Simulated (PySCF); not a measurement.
# CH6ClGaSi: NMR shifts at several levels of theory, part 2 of 2

PySCF 2.14.0. Atoms count from 0. The steps go on from the part before.

## (10) Nuclear shieldings: LC-wPBE/pcSseg-2

What the job is given:

```
{"job": {"kind": "nmr", "xc": "LC-wPBE", "basis": "pcSseg-2", "pop": false}, "charge": 0, "multiplicity": 1}
Cl    -0.270995    -2.133075     0.257686
Si    -1.322173    -0.347183    -0.277447
C     -0.022263     0.957608    -0.173837
Ga     1.595160    -0.082313     0.416535
H     -2.428407    -0.242993     0.713694
H     -1.868655    -0.621206    -1.635081
H     -0.285732     1.728380     0.566268
H      0.151334     1.430570    -1.152265
H      1.905500    -0.138154     1.952889
H      2.595778    -0.568186    -0.689020
```

Level: GIAO LC-wPBE/pcSseg-2 NMR shielding, non-relativistic, gas phase.

Output:

```text
coarse grid: 40160 points
cycle   1  E = -2715.8224793469  dE = -4.676e-01  |g| = 1.187e+00  |ddm| = 2.221e+00
cycle   2  E = -2715.8085368080  dE =  1.394e-02  |g| = 1.379e+00  |ddm| = 7.020e-01
cycle   3  E = -2715.9191667285  dE = -1.106e-01  |g| = 1.144e-01  |ddm| = 3.430e-01
cycle   4  E = -2715.9204350576  dE = -1.268e-03  |g| = 3.213e-02  |ddm| = 8.015e-02
cycle   5  E = -2715.9206532767  dE = -2.182e-04  |g| = 5.260e-03  |ddm| = 2.550e-02
cycle   6  E = -2715.9206701171  dE = -1.684e-05  |g| = 1.684e-03  |ddm| = 1.219e-02
cycle   7  E = -2715.9206710752  dE = -9.581e-07  |g| = 6.625e-04  |ddm| = 2.189e-03
final grid: 80408 points
cycle   8  E = -2715.9206286509  dE = -2.042e-07  |g| = 7.068e-04  |ddm| = 1.394e-03
cycle   9  E = -2715.9206286940  dE = -4.305e-08  |g| = 6.631e-04  |ddm| = 7.779e-04
cycle  10  E = -2715.9206287746  dE = -8.060e-08  |g| = 1.096e-04  |ddm| = 3.105e-04
cycle  11  E = -2715.9206287762  dE = -1.639e-09  |g| = 3.336e-05  |ddm| = 5.867e-05
cycle  12  E = -2715.9206287771  dE = -8.727e-10  |g| = 9.821e-06  |ddm| = 9.161e-05
converged SCF energy = -2715.9206287771

GIAO shielding tensors (ppm)
atom      isotropic    diamagn.    paramagn.     s11        s22        s33       span
  0 Cl     963.450    1149.028    -185.579    867.685    973.372   1049.292    181.607
  1 Si     340.098     875.311    -535.213    272.877    359.849    387.569    114.693
  2 C      192.618     244.897     -52.279    162.051    198.036    217.767     55.716
  3 Ga    1299.395    2638.134   -1338.739   1224.988   1250.565   1422.633    197.646
  4 H       25.919      27.707      -1.788     22.126     24.283     31.348      9.222
  5 H       25.922      27.684      -1.762     22.104     24.284     31.379      9.275
  6 H       30.613      29.445       1.168     26.478     26.988     38.373     11.895
  7 H       30.572      29.454       1.119     26.461     26.991     38.265     11.804
  8 H       25.864      28.434      -2.570     19.973     22.094     35.524     15.551
  9 H       25.864      28.424      -2.559     19.969     22.094     35.530     15.562
```

Wall time 54 s (1 thread of Arm Neoverse V1, shared host); peak memory 1.2 GiB.

This run: δ C2 -4.3, Cl0 -19, Si1 6.6, Ga3 411, H8 5.45, H4 5.40 ppm (means over like atoms).

## (11) Nuclear shieldings: PBE0/6-31G

Same as in step 10 but for these lines:

```diff
@@ -1,2 +1,2 @@
-{"job": {"kind": "nmr", "xc": "LC-wPBE", "basis": "pcSseg-2", "pop": false}, "charge": 0, "multiplicity": 1}
+{"job": {"kind": "nmr", "xc": "PBE0", "basis": "6-31G", "pop": true}, "charge": 0, "multiplicity": 1}
 Cl    -0.270995    -2.133075     0.257686
```

Level: GIAO PBE0/6-31G NMR shielding, non-relativistic, gas phase.

Output:

```text
coarse grid: 40160 points
cycle   1  E = -2715.2249251678  dE = -3.433e-01  |g| = 3.941e-01  |ddm| = 2.813e+00
cycle   2  E = -2715.2140995374  dE =  1.083e-02  |g| = 4.442e-01  |ddm| = 9.925e-01
cycle   3  E = -2715.2722381984  dE = -5.814e-02  |g| = 4.010e-02  |ddm| = 5.352e-01
cycle   4  E = -2715.2727261301  dE = -4.879e-04  |g| = 1.481e-02  |ddm| = 7.993e-02
cycle   5  E = -2715.2727983980  dE = -7.227e-05  |g| = 2.813e-03  |ddm| = 2.427e-02
cycle   6  E = -2715.2728009234  dE = -2.525e-06  |g| = 4.594e-04  |ddm| = 4.908e-03
final grid: 80408 points
cycle   7  E = -2715.2728089041  dE = -3.657e-08  |g| = 3.938e-04  |ddm| = 1.424e-03
cycle   8  E = -2715.2728089012  dE =  2.918e-09  |g| = 4.332e-04  |ddm| = 1.109e-03
cycle   9  E = -2715.2728089517  dE = -5.047e-08  |g| = 5.710e-05  |ddm| = 5.366e-04
cycle  10  E = -2715.2728089527  dE = -1.073e-09  |g| = 8.067e-06  |ddm| = 8.137e-05
cycle  11  E = -2715.2728089527  dE =  4.093e-12  |g| = 1.215e-06  |ddm| = 8.631e-06
converged SCF energy = -2715.2728089527

GIAO shielding tensors (ppm)
atom      isotropic    diamagn.    paramagn.     s11        s22        s33       span
  0 Cl    1016.092    1148.722    -132.630    910.920   1035.852   1101.505    190.585
  1 Si     408.074     879.887    -471.813    325.321    427.304    471.598    146.277
  2 C      198.629     251.702     -53.073    163.457    208.934    223.494     60.037
  3 Ga    1672.294    2631.370    -959.076   1624.246   1639.544   1753.091    128.845
  4 H       27.139      28.669      -1.530     22.637     25.404     33.375     10.739
  5 H       27.139      28.662      -1.523     22.598     25.409     33.411     10.814
  6 H       31.928      29.817       2.111     27.229     28.116     40.438     13.210
  7 H       31.877      29.817       2.061     27.219     28.121     40.293     13.074
  8 H       26.060      28.417      -2.357     19.488     23.028     35.664     16.176
  9 H       26.063      28.414      -2.351     19.480     23.024     35.685     16.205
```

Wall time 6.8 s (1 thread of Arm Neoverse V1, shared host); peak memory 0.54 GiB.

In short: δ C2 0.9, Cl0 -85, Si1 36.7, Ga3 370, H8 6.55, H4 5.47 ppm (means over like atoms).

## (12) Side by side: NMR shifts

Shifts (ppm), means over like atoms, with basis size and wall time:

| run | C2 | H8 | H4 | H6 | Cl0 | Si1 | Ga3 | functions | time |
| --- | --- | --- | --- | --- | --- | --- | --- | --- | --- |
| PBE0/pcSseg-2 | -1.3 | 5.71 | 5.67 | 0.89 | -3 | 6.5 | 413 | 269 | 32 s |
| mPW1PW91/pcSseg-2 | -1.1 | 5.69 | 5.63 | 0.88 | -5 | 6.5 | 410 | 269 | 30 s |
| WP04/pcSseg-2 | 0.6 | 4.91 | 4.94 | 0.71 | -22 | 4.8 | 346 | 269 | 31 s |
| B97-2/pcSseg-2 | -1.2 | 5.62 | 5.57 | 0.86 | -6 | 5.5 | 400 | 269 | 30 s |
| BHandHLYP/pcSseg-2 | -2.7 | 5.39 | 5.36 | 0.69 | -18 | 4.2 | 381 | 269 | 29 s |
| CAM-B3LYP/pcSseg-2 | -0.9 | 5.67 | 5.53 | 0.82 | -8 | 5.6 | 431 | 269 | 44 s |
| wB97X-D/pcSseg-2 | -1.9 | 5.64 | 5.54 | 0.81 | -9 | 5.2 | 422 | 269 | 42 s |
| LC-wPBE/pcSseg-2 | -4.3 | 5.45 | 5.40 | 0.72 | -19 | 6.6 | 411 | 269 | 54 s |
| PBE0/6-31G | 0.9 | 6.55 | 5.47 | 0.71 | -85 | 36.7 | 370 | 74 | 6.8 s |

## (13) Outcome

This closing draws on all 2 parts.

```
                                                              quantity                 value
                                                           point group                    Cs
                                  rotational constants (main isotopes)  4.00, 1.92, 1.36 GHz
                                13C shifts against TMS (PBE0/pcSseg-2)              -1.3 ppm
1H shifts against TMS (PBE0/pcSseg-2, means over atoms taken as alike)  5.71, 5.67, 0.89 ppm
                               35Cl shifts against HCl (PBE0/pcSseg-2)                -3 ppm
                               29Si shifts against TMS (PBE0/pcSseg-2)               6.5 ppm
                             71Ga shifts against GaH4- (PBE0/pcSseg-2)               413 ppm
                                             range of the shift of Ga3        346 to 431 ppm
```

What this shows: Single values in the summary come from the first sound run of each kind (PBE0/pcSseg-2), which need not be the best level. The start of the PBE0/def2-SVP relaxation was shaken at random by about 0.01 Å, so part of the energy gained, and of the first lengths quoted, undoes that. Relaxing lowered the energy by 0.308 eV in 8 steps; the close pair that moved most is Cl0–Ga3, from 2.367 to 2.777 Å. No frequency check was run at this level, so the end point may be a saddle. The frame itself reshapes: Cl0···Ga3 goes from 2.37 to 2.78 Å. At PBE0/pcSseg-2: The widest tensor belongs to Cl0: span 192 ppm, with a paramagnetic part of -205 ppm. In ppm, Ga3 moves most: its shift spreads over 85 ppm, from 346 (WP04/pcSseg-2) to 431 (CAM-B3LYP/pcSseg-2). Part of that comes from the computed reference. Spin-orbit coupling is left out, which matters for shieldings and couplings at and beside the heavy atoms.
